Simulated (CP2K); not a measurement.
**CH3F2ISi (SMILES F[SiH2]C(F)I) at PM3**

What is the energy change on altering one bond length of CH3F2ISi at PM3? 

Program for the calculation: CP2K 2026.2.

3 further runs of the same task are left out: 3 set aside as unsound or not needed.

## (1) The structure to begin with

CH3F2ISi: 8 atoms, total charge 0, spin state singlet. SMILES: `F[SiH2]C(F)I`. Geometry: relaxed at GFN2-xTB. This is one conformer, not always the lowest.

Bond lengths: F1–Si2 1.604 Å, Si2–C3 1.924 Å, C3–F4 1.363 Å, C3–I5 2.180 Å, Si2–H6 1.451 Å, Si2–H7 1.449 Å, C3–H8 1.093 Å. Some angles: F1–Si2–C3 103.5°, Si2–C3–F4 111.2°, Si2–C3–I5 110.7°, F4–C3–I5 108.5°, F1–Si2–H6 107.0°, F1–Si2–H7 107.4°, C3–Si2–H6 108.9°, C3–Si2–H7 110.6°, Si2–C3–H8 114.1°, F4–C3–H8 106.8°.

## (2) The energy at PM3

The input, gas.inp:

```
&GLOBAL
 PROJECT gas
 RUN_TYPE ENERGY
 PRINT_LEVEL MEDIUM
&END GLOBAL

&FORCE_EVAL
 METHOD Quickstep
 &DFT
  CHARGE 0
  MULTIPLICITY 1
  &QS
   METHOD PM3
   EPS_DEFAULT 1.0E-10
   &SE
    &COULOMB
     CUTOFF [angstrom] 50
     RC_RANGE [angstrom] 0
    &END COULOMB
    &EXCHANGE
     CUTOFF [angstrom] 50
     RC_RANGE [angstrom] 0
    &END EXCHANGE
   &END SE
  &END QS
  &POISSON
   PERIODIC NONE
   POISSON_SOLVER ANALYTIC
  &END POISSON
  &SCF
   SCF_GUESS ATOMIC
   EPS_SCF 1.0E-06
   MAX_SCF 40
   &OT ON
    MINIMIZER DIIS
    PRECONDITIONER FULL_SINGLE_INVERSE
   &END OT
   &OUTER_SCF
    EPS_SCF 1.0E-06
    MAX_SCF 8
   &END OUTER_SCF
  &END SCF
  &PRINT
   &MOMENTS
    PERIODIC F
    REFERENCE COM
    MAX_MOMENT 1
   &END MOMENTS
   &MO_CUBES
    NLUMO 1
    NHOMO -1
    WRITE_CUBE F
   &END MO_CUBES
   &HIRSHFELD OFF
   &END HIRSHFELD
  &END PRINT
 &END DFT
 &SUBSYS
  &CELL
   ABC [angstrom] 14.4 15.4 16.6
   PERIODIC NONE
  &END CELL
  &COORD
   UNIT bohr
   F     -2.6191793     2.7629497     0.6242710
   Si     0.0721875     1.4927136     1.2017146
   C     -0.0265884    -1.6039428    -0.7001057
   F      1.8382878    -3.2156525     0.0483014
   I      0.4257553    -0.8568396    -4.7265830
   H      0.1178811     0.8888138     3.8762629
   H      1.9991224     3.1678802     0.2149374
   H     -1.8074474    -2.6359412    -0.5387798
  &END COORD
  &TOPOLOGY
   &CENTER_COORDINATES
   &END CENTER_COORDINATES
  &END TOPOLOGY
 &END SUBSYS
&END FORCE_EVAL
```

Run with:

```console
$ OMP_NUM_THREADS=1 cp2k.psmp gas.inp > gas.out
```

The log of the run:

```text
CP2K| version string:                                       CP2K version 2026.2
[...]
 GLOBAL| Method name                                                        CP2K
[...]
 GLOBAL| Run type                                                         ENERGY
[...]
                             - Atoms:                                          8
[...]
                             - Spherical basis functions:                     23
[...]
 Number of electrons:                                                         32
[...]
     1 OT DIIS     0.80E-01    0.0     0.27033945       -48.1224009828 -4.81E+01
[...]
     8 OT DIIS     0.80E-01    0.0     0.00000060       -51.7319480913 -1.65E-10
  *** SCF run converged in     8 steps ***
  Core-core repulsion energy [eV]:                           2002.34418414179459
  Core Hamiltonian energy [eV]:                             -2394.27909655173926
  Two-electron integral energy [eV]:                        -2031.52596949970143
  Electronic energy [eV]:                                   -3410.04208130159031
  Total energy [eV]:                                        -1407.69789715979528
  Atomic reference energy [eV]:                              1403.22213070123416
  Heat of formation [kcal/mol]:                              -103.21363467965638
[...]
 SE_DIPOLE| Moment [Debye]          0.02684006      -0.42935901      -2.32754202
 SE_DIPOLE| Derivative [a.u.]       0.00000000       0.00000000       0.00000000
 *** WARNING in qs_scf_post_se.F:140 :: Printing of MO cube files not ***
 *** implemented for Semi-Empirical method.                           ***
 ENERGY| Total FORCE_EVAL ( QS ) energy [hartree]            -51.731948091299493
[...]
```

Run time: 0.58 s. Hardware: 1 thread of Arm Neoverse V1, shared host.

## (3) The distorted shape

The input, qs.inp:

```
&GLOBAL
    PROJECT qs
    RUN_TYPE ENERGY
    PRINT_LEVEL MEDIUM
&END GLOBAL
&FORCE_EVAL
    METHOD QS
    &DFT
        CHARGE 0
        MULTIPLICITY 1
        &QS
            METHOD PM3
            EPS_DEFAULT 1.0E-10
            &SE
                &COULOMB
                    CUTOFF [angstrom] 50
                    RC_RANGE [angstrom] 0
                &END COULOMB
                &EXCHANGE
                    CUTOFF [angstrom] 50
                    RC_RANGE [angstrom] 0
                &END EXCHANGE
            &END SE
        &END QS
        &POISSON
            PERIODIC NONE
            POISSON_SOLVER ANALYTIC
        &END POISSON
        # self-consistent field
        &SCF
            SCF_GUESS ATOMIC
            EPS_SCF 1.0E-06
            MAX_SCF 40
            &OT ON
                MINIMIZER DIIS
                PRECONDITIONER FULL_SINGLE_INVERSE
            &END OT
            &OUTER_SCF
                EPS_SCF 1.0E-06
                MAX_SCF 8
            &END OUTER_SCF
        &END SCF
        &PRINT
            &MOMENTS
                PERIODIC F
                REFERENCE COM
                MAX_MOMENT 1
            &END MOMENTS
            &MO_CUBES
                NLUMO 1
                NHOMO -1
                WRITE_CUBE F
            &END MO_CUBES
            &HIRSHFELD OFF
            &END HIRSHFELD
        &END PRINT
    &END DFT
    # atoms, cell and kinds
    &SUBSYS
        &CELL
            ABC [angstrom] 14.4 15.3 16.6
            PERIODIC NONE
        &END CELL
        &COORD
            UNIT bohr
            F     -2.4326671     2.6017579     0.6991212
            Si     0.2586997     1.3315218     1.2765648
            C      0.1599237    -1.7651346    -0.6252556
            F      1.8382878    -3.2156525     0.0483014
            I      0.6122675    -1.0180314    -4.6517328
            H      0.3043933     0.7276220     3.9511131
            H      2.1856346     3.0066884     0.2897876
            H     -1.6209353    -2.7971329    -0.4639297
        &END COORD
        &TOPOLOGY
            &CENTER_COORDINATES
            &END CENTER_COORDINATES
        &END TOPOLOGY
    &END SUBSYS
&END FORCE_EVAL
```

Run with:

```console
$ OMP_NUM_THREADS=1 cp2k.psmp -i qs.inp -o qs.out
```

The log of the run:

```text
CP2K| version string:                                       CP2K version 2026.2
[...]
 GLOBAL| Method name                                                        CP2K
[...]
 GLOBAL| Run type                                                         ENERGY
[...]
                             - Atoms:                                          8
[...]
                             - Spherical basis functions:                     23
[...]
 Number of electrons:                                                         32
[...]
     1 OT DIIS     0.80E-01    0.0     0.27442638       -48.0156640419 -4.80E+01
[...]
    11 OT DIIS     0.80E-01    0.0     0.00000044       -51.7147910067 -1.07E-10
  *** SCF run converged in    11 steps ***
  Core-core repulsion energy [eV]:                           2034.98623213415817
  Core Hamiltonian energy [eV]:                             -2394.37322992303325
  Two-electron integral energy [eV]:                        -2095.68806271366611
  Electronic energy [eV]:                                   -3442.21726127986631
  Total energy [eV]:                                        -1407.23102914570836
  Atomic reference energy [eV]:                              1403.22213070123416
  Heat of formation [kcal/mol]:                               -92.44740165661395
[...]
 SE_DIPOLE| Moment [Debye]         -0.27143024      -0.02717782      -2.95295201
 SE_DIPOLE| Derivative [a.u.]       0.00000000       0.00000000       0.00000000
 *** WARNING in qs_scf_post_se.F:140 :: Printing of MO cube files not ***
 *** implemented for Semi-Empirical method.                           ***
 ENERGY| Total FORCE_EVAL ( QS ) energy [hartree]            -51.714791006729740
[...]
```

It took 0.62 s on 1 thread of Arm Neoverse V1, shared host.

## (4) What came out

Level: PM3.

| quantity | value |
| --- | --- |
| first shape: total energy | -51.73195 Eh |
| first shape: dipole moment | 2.37 D |
| first shape: heat of formation | -103.2 kcal/mol |
| distorted shape: total energy | -51.71479 Eh |
| distorted shape: dipole moment | 2.97 D |
| distorted shape: heat of formation | -92.4 kcal/mol |
| energy change with the C3–F4 bond shortened from 1.363 to 1.227 Å | 0.467 eV |

With the C3–F4 bond shortened from 1.363 to 1.227 Å the energy rises by 0.47 eV (10.8 kcal/mol). The first shape isn't relaxed at this level, so the change isn't measured from a minimum.
